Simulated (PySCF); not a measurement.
**BPH5Br (SMILES [PH3+][BH2-]Br): MP2/6-31G**

Aim: the vertical singlet–triplet gap of BPH5Br at MP2/6-31G, from 2 runs. 

The calculation is run with PySCF 2.14.0.

### 1 The structure to begin with

BPH5Br has 8 atoms, charge 0, and is taken as a singlet. As SMILES, `[PH3+][BH2-]Br`. The shape is that of a GFN2-xTB optimisation.

Bond lengths: P1–B2 1.920 Å, B2–Br3 2.002 Å, P1–H4 1.396 Å, P1–H5 1.379 Å, P1–H6 1.379 Å, B2–H7 1.185 Å, B2–H8 1.185 Å. Some angles: P1–B2–Br3 93.3°, P1–B2–H7 110.4°, P1–B2–H8 110.4°, Br3–B2–H7 112.1°, Br3–B2–H8 112.0°, B2–P1–H4 128.0°, B2–P1–H5 114.2°, B2–P1–H6 114.2°, H7–B2–H8 116.2°, H4–P1–H5 98.5°.

### 2 A single-point energy at MP2/6-31G

The input, job.py:

```python
from pyscf import gto, scf, mp

mol = gto.M(
    atom=[
    ('P', (-0.552170, 0.571140, -0.291530)),
    ('B', (0.510210, -0.968900, 0.139050)),
    ('Br', (1.674030, 0.046830, 1.412150)),
    ('H', (-1.633520, 0.650290, -1.171600)),
    ('H', (0.174060, 1.643130, -0.765050)),
    ('H', (-1.133950, 1.179170, 0.800510)),
    ('H', (-0.148120, -1.784690, 0.690780)),
    ('H', (1.109460, -1.336970, -0.814320)),
],
    max_memory=1860,
    charge=0,
    verbose=4,
    basis='6-31g',
)

calc0 = scf.RHF(mol)
calc0.conv_tol = 1e-10
calc0.kernel()
if not calc0.converged:
    calc0 = calc0.newton().run(calc0.mo_coeff, calc0.mo_occ)

pt = mp.MP2(calc0, frozen=15).run()
etot = pt.e_tot
print('Final energy', etot)
```

Launch:

```console
OMP_NUM_THREADS=1 python job.py
```

What it wrote:

```text
PySCF version 2.14.0

[INPUT] num. atoms = 8
[INPUT] num. electrons = 60
[INPUT] charge = 0
[INPUT] spin (= nelec alpha-beta = 2S) = 0
[INPUT] symmetry False subgroup None
[INPUT] Mole.unit = angstrom
[INPUT] Symbol           X                Y                Z      unit          X                Y                Z       unit  Magmom
[INPUT]  1 P     -0.552170000000   0.571140000000  -0.291530000000 AA   -1.043450074201   1.079298178784  -0.550911857094 Bohr   0.0
[INPUT]  2 B      0.510210000000  -0.968900000000   0.139050000000 AA    0.964157166014  -1.830955642091   0.262766417621 Bohr   0.0
[INPUT]  3 Br     1.674030000000   0.046830000000   1.412150000000 AA    3.163458224306   0.088495874413   2.668576746805 Bohr   0.0
[INPUT]  4 H     -1.633520000000   0.650290000000  -1.171600000000 AA   -3.086905419000   1.228870001543  -2.214003127540 Bohr   0.0
[INPUT]  5 H      0.174060000000   1.643130000000  -0.765050000000 AA    0.328925729242   3.105065687057  -1.445734971599 Bohr   0.0
[INPUT]  6 H     -1.133950000000   1.179170000000   0.800510000000 AA   -2.142854938951   2.228308354303   1.512744659976 Bohr   0.0
[INPUT]  7 H     -0.148120000000  -1.784690000000   0.690780000000 AA   -0.279906233571  -3.372575317250   1.305385012327 Bohr   0.0
[INPUT]  8 H      1.109460000000  -1.336970000000  -0.814320000000 AA    2.096575546160  -2.526507136760  -1.538841777756 Bohr   0.0

nuclear repulsion = 227.070274135964
number of shells = 33
number of NR pGTOs = 178
number of NR cGTOs = 59
basis = 6-31g
ecp = {}

******** <class 'pyscf.scf.hf.RHF'> ********
method = RHF
initial guess = minao
damping factor = 0
level_shift factor = 0
DIIS = <class 'pyscf.scf.diis.CDIIS'>
diis_start_cycle = 1
diis_space = 8
diis_damp = 0
SCF conv_tol = 1e-10
SCF conv_tol_grad = None
SCF max_cycles = 50
direct_scf = True
direct_scf_tol = 1e-13
Set gradient conv threshold to 1e-05
Initial guess from minao.
init E= -2939.51524090419
  HOMO = -0.322984132229021  LUMO = 0.0907383715889214  gap/eV = 11.25796
cycle= 1 E= -2940.23681833041  delta_E= -0.722  |g|= 0.342  |ddm|= 2.32
  HOMO = -0.336489387818809  LUMO = 0.107789555383011  gap/eV = 12.08945
cycle= 2 E= -2940.27926513768  delta_E= -0.0424  |g|= 0.138  |ddm|= 0.889
  HOMO = -0.368426291299162  LUMO = 0.133999133021028  gap/eV = 13.67169
cycle= 3 E= -2940.28300648628  delta_E= -0.00374  |g|= 0.0318  |ddm|= 0.188
  HOMO = -0.370818841565281  LUMO = 0.13925539610622  gap/eV = 13.87983
cycle= 4 E= -2940.28342069791  delta_E= -0.000414  |g|= 0.00661  |ddm|= 0.0768
  HOMO = -0.369944665861396  LUMO = 0.138490853465325  gap/eV = 13.83524
cycle= 5 E= -2940.28345019085  delta_E= -2.95e-05  |g|= 0.00156  |ddm|= 0.0247
  HOMO = -0.370069496269644  LUMO = 0.138658552673505  gap/eV = 13.84320
cycle= 6 E= -2940.28345229496  delta_E= -2.1e-06  |g|= 0.000374  |ddm|= 0.00706
  HOMO = -0.370191925642131  LUMO = 0.138653627375819  gap/eV = 13.84639
cycle= 7 E= -2940.2834524261  delta_E= -1.31e-07  |g|= 0.000111  |ddm|= 0.00169
  HOMO = -0.370177028251337  LUMO = 0.138670712498998  gap/eV = 13.84645
cycle= 8 E= -2940.28345243514  delta_E= -9.03e-09  |g|= 2.27e-05  |ddm|= 0.000477
  HOMO = -0.370178229033499  LUMO = 0.138671184136625  gap/eV = 13.84650
cycle= 9 E= -2940.28345243561  delta_E= -4.69e-10  |g|= 3.83e-06  |ddm|= 0.00012
  HOMO = -0.370179473516006  LUMO = 0.138670684415738  gap/eV = 13.84652
cycle= 10 E= -2940.28345243563  delta_E= -2.41e-11  |g|= 8.67e-07  |ddm|= 1.94e-05
  HOMO = -0.370179079069018  LUMO = 0.138670777165248  gap/eV = 13.84651
Extra cycle  E= -2940.28345243565  delta_E= -2.18e-11  |g|= 3.92e-07  |ddm|= 2.69e-06
converged SCF energy = -2940.28345243565

******** <class 'pyscf.mp.mp2.RMP2'> ********
nocc = 15, nmo = 44
frozen orbitals 15
E(RMP2) = -2940.58061657525  E_corr = -0.297164139595561
E(SCS-RMP2) = -2940.5735603036  E_corr = -0.290107867943493
E_corr(same-spin) = -0.0767181918129
E_corr(oppo-spin) = -0.220445947782661
Final energy -2940.5806165752497
```

Run time: 1.8 s. Hardware: 1 thread of Arm Neoverse V1, shared host; peak memory 0.14 GiB.

### 3 The triplet, same level

The input, input.py:

```python
from pyscf import gto, mp

molecule = gto.M(
    atom='''
P   -0.552170   0.571140  -0.291530
B    0.510210  -0.968900   0.139050
Br   1.674030   0.046830   1.412150
H   -1.633520   0.650290  -1.171600
H    0.174060   1.643130  -0.765050
H   -1.133950   1.179170   0.800510
H   -0.148120  -1.784690   0.690780
H    1.109460  -1.336970  -0.814320
''',
    spin=2,
    charge=0,
    verbose=3,
    basis='6-31g',
    max_memory=1860,
)

myscf = molecule.UHF()
myscf.conv_tol = 1e-10
myscf.kernel()
if not myscf.converged:
    myscf = myscf.newton().run(myscf.mo_coeff, myscf.mo_occ)

pt = mp.MP2(myscf, frozen=15).run()
e_final = pt.e_tot
print(f'total energy: {e_final:.8f} hartree')
```

Launch:

```console
OMP_NUM_THREADS=1 python input.py
```

What it wrote:

```text
WARN: HOMO 0.0907383715889214 >= LUMO -0.322984132229021

WARN: HOMO -0.115364707091394 >= LUMO -0.137413023579755

WARN: HOMO -0.098121145355746 >= LUMO -0.123451769942366

WARN: HOMO -0.096919230376999 >= LUMO -0.101885148700011

converged SCF energy = -2940.02950453361  <S^2> = 2.0156764  2S+1 = 3.0104328
E(UMP2) = -2940.32390496903  E_corr = -0.294400435424075
E(SCS-UMP2) = -2940.31473982348  E_corr = -0.285235289871006
total energy: -2940.32390497 hartree
```

Run time: 2.2 s. Hardware: 1 thread of Arm Neoverse V1, shared host; peak memory 0.14 GiB.

### 4 Results

At MP2/6-31G, 15 core orbitals frozen:

| quantity | value |
| --- | --- |
| singlet: total energy | -2940.58062 Eh |
| singlet: dipole moment (Hartree–Fock density) | 5.87 D |
| singlet: HOMO energy (Hartree–Fock orbitals) | -10.07 eV |
| singlet: LUMO energy (Hartree–Fock orbitals) | 3.77 eV |
| singlet: HOMO–LUMO gap (Hartree–Fock orbitals) | 13.85 eV |
| singlet: correlation energy (15 core orbitals frozen) | -297.2 mEh |
| triplet: total energy | -2940.32390 Eh |
| triplet: dipole moment (Hartree–Fock density) | 2.35 D |
| triplet: HOMO energy (Hartree–Fock orbitals) (highest over α and β) | -2.58 eV |
| triplet: LUMO energy (Hartree–Fock orbitals) (lowest over α and β) | -2.36 eV |
| triplet: correlation energy (15 core orbitals frozen) | -294.4 mEh |
| triplet: ⟨S²⟩ of the reference determinant | 2.016 |
| vertical energy of the triplet above the singlet | 6.985 eV |

In words: At this shape the triplet lies 6.99 eV (674 kJ/mol) above the singlet. Mulliken charges (singlet) of the mean-field density run from -0.23 on B2 to +0.43 on P1; they depend strongly on the basis.
